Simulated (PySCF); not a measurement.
# H₄NSiTe radical: EPR parameters

Wanted: EPR parameters for H₄NSiTe radical (`[NH][SiH2][TeH]`).

Computed with PySCF 2.14.0 and routines of our own; the level stands in each step. Atoms count from 0.

2 further runs of the same task are left out: 2 for a known fault of the program.

### Step 1. The system as given

7 atoms, charge 0, multiplicity 2; geometry from: GFN2-xTB.

### Step 2. Relaxing the molecule at PBE0-D3(BJ)/def2-SVP

Job settings and geometry (Å):

```
{"job": {"xc": "PBE0", "basis": "def2-SVP", "d3": "d3bj", "grid": 1, "maxiter": 30, "shake": 0.01, "kind": "geom"}, "charge": 0, "multiplicity": 2}
N     -0.856540     1.103080    -0.296750
Si    -0.662310    -0.430920     0.184300
Te     1.560720    -0.531480    -1.165110
H     -0.565380     1.936140     0.233970
H     -1.486450    -1.356390    -0.583970
H     -0.336380    -0.969500     1.501390
H      2.380300     0.219970     0.076240
```

On the command line:

```bash
$ OMP_NUM_THREADS=1 python heavy_run.py task.json out
```

This one command runs all jobs of the session in turn.

Log:

```text
step   0  E = -614.30636144  max force = 0.055738
step   1  E = -614.31451874  max force = 0.016809
step   2  E = -614.31537437  max force = 0.010723
step   3  E = -614.31597729  max force = 0.003171
step   4  E = -614.31619701  max force = 0.001452
step   5  E = -614.31626348  max force = 0.000706
step   6  E = -614.31627660  max force = 0.000297
optimisation converged
```

Wall time 36 s (1 thread of Intel Xeon Platinum 8375C at 2.90GHz, shared host); peak memory 0.35 GiB.

The steps of the relaxation:

```tsv
step	energy from step 0 (eV)	largest force component (eV/Å)
0	0.0000	2.8662
1	-0.2220	0.8644
2	-0.2453	0.5514
3	-0.2617	0.1631
4	-0.2676	0.0747
5	-0.2694	0.0363
6	-0.2698	0.0153
```

Close pairs (by a distance rule), those that changed most:

```tsv
bond	before (Å)	after (Å)	change (Å)
N0–Si1	1.619	1.737	+0.117
Si1–Te2	2.602	2.520	-0.082
Si1–H5	1.460	1.497	+0.037
Si1–H4	1.458	1.486	+0.028
N0–H3	1.030	1.028	-0.002
Te2–H6	1.667	1.665	-0.001
```

The final coordinates are the input of the step that follows.

```tsv
at the end point	value
point group (found at 0.08 Å tolerance)	C1
rotational constants (GHz, main isotopes)	14.208, 1.956, 1.799
dipole moment (D)	1.68
⟨S²⟩	0.758
```

### Step 3. EPR parameters: B97-2/pcH-1 Te:dyall-v2z, spin–orbit

Job settings and geometry (Å):

```
{"job": {"kind": "hepr", "xc": "B97-2", "basis": {"default": "pcH-1", "Te": "dyall-v2z"}, "rel": "so", "c_scale": 1.5, "nucleus": "point"}, "charge": 0, "multiplicity": 2}
N     -0.969040     1.265492    -0.283710
Si    -0.588233    -0.392154     0.068159
Te     1.580780    -0.702240    -1.177409
H     -0.465265     1.928155     0.318769
H     -1.569734    -1.302037    -0.578335
H     -0.387330    -0.766297     1.503167
H      2.434233    -0.059403     0.100136
```

Method: B97-2/pcH-1 Te:dyall-v2z EPR parameters from three collinear SCF solutions, X2C with spin-orbit coupling, screened-nuclear two-electron part, point nuclei, gas phase.

Log:

```text
spin-free SCF
coarse grid: 29448 points
cycle   1  E = -7039.7810225854  dE = -2.984e+01  |g| = 3.533e+00  |ddm| = 1.844e+00
cycle   2  E = -7036.5822707098  dE =  3.199e+00  |g| = 1.975e+00  |ddm| = 4.430e+00
cycle   3  E = -7029.5811185126  dE =  7.001e+00  |g| = 3.641e+00  |ddm| = 6.278e+00
cycle   4  E = -7038.8186340519  dE = -9.238e+00  |g| = 1.482e+00  |ddm| = 4.386e+00
cycle   5  E = -7039.4913722843  dE = -6.727e-01  |g| = 8.039e-01  |ddm| = 5.612e-01
cycle   6  E = -7039.9503341504  dE = -4.590e-01  |g| = 3.032e-01  |ddm| = 1.206e+00
cycle   7  E = -7039.9757838149  dE = -2.545e-02  |g| = 2.256e-01  |ddm| = 5.743e-01
cycle   8  E = -7040.0047431809  dE = -2.896e-02  |g| = 7.678e-02  |ddm| = 2.210e-01
cycle   9  E = -7040.0085779616  dE = -3.835e-03  |g| = 3.813e-02  |ddm| = 1.099e-01
cycle  10  E = -7040.0095447592  dE = -9.668e-04  |g| = 1.431e-02  |ddm| = 6.271e-02
cycle  11  E = -7040.0096957547  dE = -1.510e-04  |g| = 2.330e-03  |ddm| = 2.535e-02
cycle  12  E = -7040.0097009696  dE = -5.215e-06  |g| = 6.791e-04  |ddm| = 4.182e-03
final grid: 58456 points
cycle  13  E = -7040.0098172992  dE = -3.205e-06  |g| = 3.268e-03  |ddm| = 2.086e-03
cycle  14  E = -7040.0098176949  dE = -3.957e-07  |g| = 5.357e-04  |ddm| = 1.460e-03
cycle  15  E = -7040.0098177804  dE = -8.548e-08  |g| = 7.093e-04  |ddm| = 1.390e-03
cycle  16  E = -7040.0098180489  dE = -2.685e-07  |g| = 1.648e-04  |ddm| = 7.280e-04
cycle  17  E = -7040.0098181055  dE = -5.659e-08  |g| = 1.289e-04  |ddm| = 4.028e-04
cycle  18  E = -7040.0098181893  dE = -8.375e-08  |g| = 3.952e-05  |ddm| = 9.989e-04
cycle  19  E = -7040.0098181925  dE = -3.260e-09  |g| = 1.040e-05  |ddm| = 1.648e-04
converged SCF energy = -7040.0098181925
two-component SCF, magnetisation along principal axis 1
cycle   1  E = -7039.8288071360  dE = -7.040e+03  |FDS-SDF| = 6.388e+01
cycle   2  E = -7040.2073246078  dE = -3.785e-01  |FDS-SDF| = 1.308e-01
cycle   3  E = -7040.2074358397  dE = -1.112e-04  |FDS-SDF| = 3.513e-03
cycle   4  E = -7040.2074451338  dE = -9.294e-06  |FDS-SDF| = 1.716e-03
cycle   5  E = -7040.2074470056  dE = -1.872e-06  |FDS-SDF| = 8.070e-04
cycle   6  E = -7040.2074482489  dE = -1.243e-06  |FDS-SDF| = 4.046e-04
cycle   7  E = -7040.2074485439  dE = -2.950e-07  |FDS-SDF| = 2.464e-04
cycle   8  E = -7040.2074486552  dE = -1.113e-07  |FDS-SDF| = 9.398e-05
cycle   9  E = -7040.2074486856  dE = -3.043e-08  |FDS-SDF| = 4.608e-05
cycle  10  E = -7040.2074486939  dE = -8.338e-09  |FDS-SDF| = 2.655e-05
converged, E = -7040.2074486939
two-component SCF, magnetisation along principal axis 2
cycle   1  E = -7039.8288071360  dE = -7.040e+03  |FDS-SDF| = 6.388e+01
cycle   2  E = -7040.2073245717  dE = -3.785e-01  |FDS-SDF| = 1.308e-01
cycle   3  E = -7040.2074358136  dE = -1.112e-04  |FDS-SDF| = 3.513e-03
cycle   4  E = -7040.2074451163  dE = -9.303e-06  |FDS-SDF| = 1.716e-03
cycle   5  E = -7040.2074469920  dE = -1.876e-06  |FDS-SDF| = 8.072e-04
cycle   6  E = -7040.2074482390  dE = -1.247e-06  |FDS-SDF| = 4.048e-04
cycle   7  E = -7040.2074485351  dE = -2.961e-07  |FDS-SDF| = 2.467e-04
cycle   8  E = -7040.2074486467  dE = -1.116e-07  |FDS-SDF| = 9.395e-05
cycle   9  E = -7040.2074486770  dE = -3.035e-08  |FDS-SDF| = 4.598e-05
cycle  10  E = -7040.2074486853  dE = -8.278e-09  |FDS-SDF| = 2.652e-05
converged, E = -7040.2074486853
two-component SCF, magnetisation along principal axis 3
cycle   1  E = -7039.8288071361  dE = -7.040e+03  |FDS-SDF| = 6.388e+01
cycle   2  E = -7040.2073258210  dE = -3.785e-01  |FDS-SDF| = 1.308e-01
cycle   3  E = -7040.2074375696  dE = -1.117e-04  |FDS-SDF| = 3.513e-03
cycle   4  E = -7040.2074469815  dE = -9.412e-06  |FDS-SDF| = 1.711e-03
cycle   5  E = -7040.2074488564  dE = -1.875e-06  |FDS-SDF| = 8.013e-04
cycle   6  E = -7040.2074500759  dE = -1.220e-06  |FDS-SDF| = 3.947e-04
cycle   7  E = -7040.2074503472  dE = -2.712e-07  |FDS-SDF| = 2.382e-04
cycle   8  E = -7040.2074504399  dE = -9.269e-08  |FDS-SDF| = 8.199e-05
cycle   9  E = -7040.2074504595  dE = -1.961e-08  |FDS-SDF| = 3.409e-05
converged, E = -7040.2074504595

g tensor 1.99728 2.00184 2.00531   isotropic 2.00148

Hyperfine (MHz)
atom isotope      a_iso        A1        A2        A3
  0    14N       34.12      -2.87      -2.06     107.29
  1   29Si       53.42      49.28      52.06      58.91
  2  125Te      -54.26    -543.38     137.85     242.76
  3     1H      -53.94    -101.18     -64.46       3.83
  4     1H        5.37       2.04       2.97      11.10
  5     1H       12.66       9.61      10.65      17.71
  6     1H       -9.24     -12.51      -9.03      -6.19

Field gradients (au) and densities at the nuclei (bohr^-3)
atom        Vxx        Vyy        Vzz        centre      nuclear mean
  0 N      0.1257     0.7191    -0.8448        204.416        204.416
  1 Si    -0.2057    -0.3483     0.5540       1632.643       1632.643
  2 Te     1.3013     5.5358    -6.8371     144643.822     144643.822
  3 H     -0.1679    -0.1974     0.3653          0.469          0.469
  4 H     -0.0686    -0.0706     0.1392          0.435          0.435
  5 H     -0.0661    -0.0670     0.1332          0.432          0.432
  6 H     -0.0643    -0.0834     0.1477          0.392          0.392
without picture change
  2 Te                          -7.0897                    263302.872
```

Wall time 2.1 min (1 thread of Intel Xeon Platinum 8375C at 2.90GHz, shared host); peak memory 0.93 GiB.

The speed of light is scaled on purpose, to show how the size of relativistic effects follows it; these values describe no real molecule and stay out of the summary.

### Step 4. EPR parameters: PBE0/pcH-1 Te:dyall-v2z (level_shift 2.0; max_cycle 56), spin–orbit

Job settings and geometry (Å):

```
{"job": {"kind": "hepr", "xc": "PBE0", "basis": {"default": "pcH-1", "Te": "dyall-v2z"}, "rel": "so", "scf": {"level_shift": 2.0, "max_cycle": 56}}, "charge": 0, "multiplicity": 2}
N     -0.969040     1.265492    -0.283710
Si    -0.588233    -0.392154     0.068159
Te     1.580780    -0.702240    -1.177409
H     -0.465265     1.928155     0.318769
H     -1.569734    -1.302037    -0.578335
H     -0.387330    -0.766297     1.503167
H      2.434233    -0.059403     0.100136
```

Method: PBE0/pcH-1 Te:dyall-v2z EPR parameters from three collinear SCF solutions, X2C with spin-orbit coupling, screened-nuclear two-electron part, Gaussian nuclei, gas phase.

Log:

```text
spin-free SCF
final grid: 58456 points
cycle   1  E = -7140.3032992099  dE = -1.396e-01  |g| = 5.171e-01  |ddm| = 1.560e+00
cycle   2  E = -7140.4203117814  dE = -1.170e-01  |g| = 2.571e-01  |ddm| = 2.325e-01
cycle   3  E = -7140.4549003643  dE = -3.459e-02  |g| = 1.725e-01  |ddm| = 1.315e-01
cycle   4  E = -7140.4705335869  dE = -1.563e-02  |g| = 1.246e-01  |ddm| = 9.497e-02
cycle   5  E = -7140.4786621889  dE = -8.129e-03  |g| = 9.186e-02  |ddm| = 7.360e-02
cycle   6  E = -7140.4832832788  dE = -4.621e-03  |g| = 7.086e-02  |ddm| = 5.923e-02
cycle   7  E = -7140.4860688167  dE = -2.786e-03  |g| = 5.514e-02  |ddm| = 4.860e-02
cycle   8  E = -7140.4877774315  dE = -1.709e-03  |g| = 4.387e-02  |ddm| = 3.989e-02
cycle   9  E = -7140.4888637708  dE = -1.086e-03  |g| = 3.563e-02  |ddm| = 3.269e-02
cycle  10  E = -7140.4895844413  dE = -7.207e-04  |g| = 2.934e-02  |ddm| = 2.731e-02
[... 36 cycles left out ...]
cycle  47  E = -7140.4915092893  dE = -1.471e-06  |g| = 1.350e-03  |ddm| = 8.967e-04
cycle  48  E = -7140.4915106384  dE = -1.349e-06  |g| = 1.307e-03  |ddm| = 8.593e-04
cycle  49  E = -7140.4915117959  dE = -1.158e-06  |g| = 1.304e-03  |ddm| = 8.263e-04
cycle  50  E = -7140.4915128716  dE = -1.076e-06  |g| = 1.259e-03  |ddm| = 7.556e-04
cycle  51  E = -7140.4915138470  dE = -9.754e-07  |g| = 1.211e-03  |ddm| = 7.561e-04
cycle  52  E = -7140.4915147377  dE = -8.907e-07  |g| = 1.183e-03  |ddm| = 7.354e-04
cycle  53  E = -7140.4915155592  dE = -8.215e-07  |g| = 1.137e-03  |ddm| = 7.005e-04
cycle  54  E = -7140.4915162955  dE = -7.364e-07  |g| = 1.096e-03  |ddm| = 6.661e-04
cycle  55  E = -7140.4915169356  dE = -6.401e-07  |g| = 1.061e-03  |ddm| = 6.174e-04
cycle  56  E = -7140.4915175017  dE = -5.661e-07  |g| = 1.022e-03  |ddm| = 5.793e-04
SCF not converged, last energy = -7140.4915175017
```

Wall time 66 s (1 thread of Intel Xeon Platinum 8375C at 2.90GHz, shared host); peak memory 0.79 GiB.

Diagnosis: The energy still falls at cycle 56 (gradient 1.0e-03): so large a level shift slows each step until the cap is reached. Cure: lower it to 0.1 to 0.3, or drop it. Numbers printed on the way are no properties of the molecule.

### Step 5. EPR parameters: PBE0/pcH-1 Te:dyall-v2z (point nuclei), spin–orbit

Job settings and geometry (Å):

```
{"job": {"kind": "hepr", "xc": "PBE0", "basis": {"default": "pcH-1", "Te": "dyall-v2z"}, "rel": "so", "nucleus": "point"}, "charge": 0, "multiplicity": 2}
N     -0.969040     1.265492    -0.283710
Si    -0.588233    -0.392154     0.068159
Te     1.580780    -0.702240    -1.177409
H     -0.465265     1.928155     0.318769
H     -1.569734    -1.302037    -0.578335
H     -0.387330    -0.766297     1.503167
H      2.434233    -0.059403     0.100136
```

With the program's defaults for keys left out, this is: PBE0/pcH-1 Te:dyall-v2z EPR parameters from three collinear SCF solutions, X2C with spin-orbit coupling, screened-nuclear two-electron part, point nuclei, gas phase.

Log:

```text
spin-free SCF
coarse grid: 29448 points
cycle   1  E = -7140.5678592216  dE = -1.864e-01  |g| = 4.419e-01  |ddm| = 1.654e+00
cycle   2  E = -7138.7577082970  dE =  1.810e+00  |g| = 1.492e+00  |ddm| = 3.679e+00
cycle   3  E = -7140.6770747485  dE = -1.919e+00  |g| = 9.545e-02  |ddm| = 3.564e+00
cycle   4  E = -7140.6816490876  dE = -4.574e-03  |g| = 1.279e-01  |ddm| = 3.234e-01
cycle   5  E = -7140.6899834714  dE = -8.334e-03  |g| = 6.340e-02  |ddm| = 1.246e-01
cycle   6  E = -7140.6932973293  dE = -3.314e-03  |g| = 2.655e-02  |ddm| = 1.031e-01
cycle   7  E = -7140.6941770183  dE = -8.797e-04  |g| = 5.620e-03  |ddm| = 8.767e-02
cycle   8  E = -7140.6942234021  dE = -4.638e-05  |g| = 2.343e-03  |ddm| = 1.471e-02
cycle   9  E = -7140.6942429568  dE = -1.955e-05  |g| = 1.495e-03  |ddm| = 9.401e-03
cycle  10  E = -7140.6942528267  dE = -9.870e-06  |g| = 9.173e-04  |ddm| = 7.406e-03
final grid: 58456 points
cycle  11  E = -7140.6950253969  dE = -6.141e-06  |g| = 2.011e-03  |ddm| = 3.160e-03
cycle  12  E = -7140.6950262053  dE = -8.084e-07  |g| = 1.509e-03  |ddm| = 3.129e-03
cycle  13  E = -7140.6950272862  dE = -1.081e-06  |g| = 9.728e-04  |ddm| = 2.579e-03
cycle  14  E = -7140.6950281554  dE = -8.693e-07  |g| = 2.870e-04  |ddm| = 1.383e-03
cycle  15  E = -7140.6950286058  dE = -4.504e-07  |g| = 2.394e-04  |ddm| = 1.380e-03
cycle  16  E = -7140.6950289030  dE = -2.972e-07  |g| = 4.182e-05  |ddm| = 2.126e-03
cycle  17  E = -7140.6950289047  dE = -1.746e-09  |g| = 4.825e-06  |ddm| = 1.212e-04
converged SCF energy = -7140.6950289047
two-component SCF, magnetisation along principal axis 1
cycle   1  E = -7139.8666913533  dE = -7.140e+03  |FDS-SDF| = 1.135e+02
cycle   2  E = -7141.7816599108  dE = -1.915e+00  |FDS-SDF| = 3.736e-01
cycle   3  E = -7141.7824536935  dE = -7.938e-04  |FDS-SDF| = 1.407e-02
cycle   4  E = -7141.7825175656  dE = -6.387e-05  |FDS-SDF| = 7.971e-03
cycle   5  E = -7141.7825312393  dE = -1.367e-05  |FDS-SDF| = 2.453e-03
cycle   6  E = -7141.7825402089  dE = -8.970e-06  |FDS-SDF| = 1.250e-03
cycle   7  E = -7141.7825430005  dE = -2.792e-06  |FDS-SDF| = 7.478e-04
cycle   8  E = -7141.7825438217  dE = -8.213e-07  |FDS-SDF| = 2.870e-04
cycle   9  E = -7141.7825440973  dE = -2.755e-07  |FDS-SDF| = 1.376e-04
cycle  10  E = -7141.7825441680  dE = -7.074e-08  |FDS-SDF| = 7.920e-05
cycle  11  E = -7141.7825441890  dE = -2.103e-08  |FDS-SDF| = 4.890e-05
converged, E = -7141.7825441890
two-component SCF, magnetisation along principal axis 2
cycle   1  E = -7139.8666913533  dE = -7.140e+03  |FDS-SDF| = 1.135e+02
cycle   2  E = -7141.7816596773  dE = -1.915e+00  |FDS-SDF| = 3.736e-01
cycle   3  E = -7141.7824534604  dE = -7.938e-04  |FDS-SDF| = 1.407e-02
cycle   4  E = -7141.7825173604  dE = -6.390e-05  |FDS-SDF| = 7.971e-03
cycle   5  E = -7141.7825310480  dE = -1.369e-05  |FDS-SDF| = 2.453e-03
cycle   6  E = -7141.7825400329  dE = -8.985e-06  |FDS-SDF| = 1.250e-03
cycle   7  E = -7141.7825428316  dE = -2.799e-06  |FDS-SDF| = 7.482e-04
cycle   8  E = -7141.7825436545  dE = -8.229e-07  |FDS-SDF| = 2.869e-04
cycle   9  E = -7141.7825439293  dE = -2.748e-07  |FDS-SDF| = 1.371e-04
cycle  10  E = -7141.7825439993  dE = -6.997e-08  |FDS-SDF| = 7.892e-05
cycle  11  E = -7141.7825440201  dE = -2.082e-08  |FDS-SDF| = 4.879e-05
converged, E = -7141.7825440201
two-component SCF, magnetisation along principal axis 3
cycle   1  E = -7139.8666913532  dE = -7.140e+03  |FDS-SDF| = 1.135e+02
cycle   2  E = -7141.7816652587  dE = -1.915e+00  |FDS-SDF| = 3.736e-01
cycle   3  E = -7141.7824612272  dE = -7.960e-04  |FDS-SDF| = 1.407e-02
cycle   4  E = -7141.7825254107  dE = -6.418e-05  |FDS-SDF| = 7.960e-03
cycle   5  E = -7141.7825389744  dE = -1.356e-05  |FDS-SDF| = 2.437e-03
cycle   6  E = -7141.7825477008  dE = -8.726e-06  |FDS-SDF| = 1.223e-03
cycle   7  E = -7141.7825502809  dE = -2.580e-06  |FDS-SDF| = 7.266e-04
cycle   8  E = -7141.7825509780  dE = -6.971e-07  |FDS-SDF| = 2.551e-04
cycle   9  E = -7141.7825511732  dE = -1.952e-07  |FDS-SDF| = 1.091e-04
cycle  10  E = -7141.7825512100  dE = -3.682e-08  |FDS-SDF| = 5.636e-05
cycle  11  E = -7141.7825512182  dE = -8.191e-09  |FDS-SDF| = 3.175e-05
converged, E = -7141.7825512182

g tensor 1.98587 1.99347 2.00242   isotropic 1.99392

Hyperfine (MHz)
atom isotope      a_iso        A1        A2        A3
  0    14N       24.44     -13.83     -13.56     100.70
  1   29Si       52.10      47.29      49.16      59.86
  2  125Te       27.28    -467.98     189.43     360.38
  3     1H      -52.98     -99.49     -62.14       2.71
  4     1H        5.85       2.52       3.47      11.57
  5     1H       14.98      11.89      12.97      20.08
  6     1H       -8.77     -10.40      -9.17      -6.73

Field gradients (au) and densities at the nuclei (bohr^-3)
atom        Vxx        Vyy        Vzz        centre      nuclear mean
  0 N      0.1078     0.7458    -0.8537        205.694        205.694
  1 Si    -0.2093    -0.3519     0.5613       1579.585       1579.585
  2 Te     1.6157     5.9037    -7.5193     236058.904     236058.904
  3 H     -0.1683    -0.1990     0.3673          0.463          0.463
  4 H     -0.0689    -0.0706     0.1395          0.427          0.427
  5 H     -0.0661    -0.0674     0.1335          0.424          0.424
  6 H     -0.0631    -0.0823     0.1454          0.382          0.382
without picture change
  2 Te                          -8.1464                    600179.823
```

It took 2.1 min on 1 thread of Intel Xeon Platinum 8375C at 2.90GHz, shared host; peak memory 0.94 GiB.

From this job:

```tsv
quantity	value
g(iso)	1.9939
```

Mulliken spin populations:

```tsv
atom	value (e)
N0	0.91
Si1	-0.07
Te2	0.19
H3	-0.03
H4	0.00
H5	0.01
H6	-0.01
```

[end of part 1 of 2]
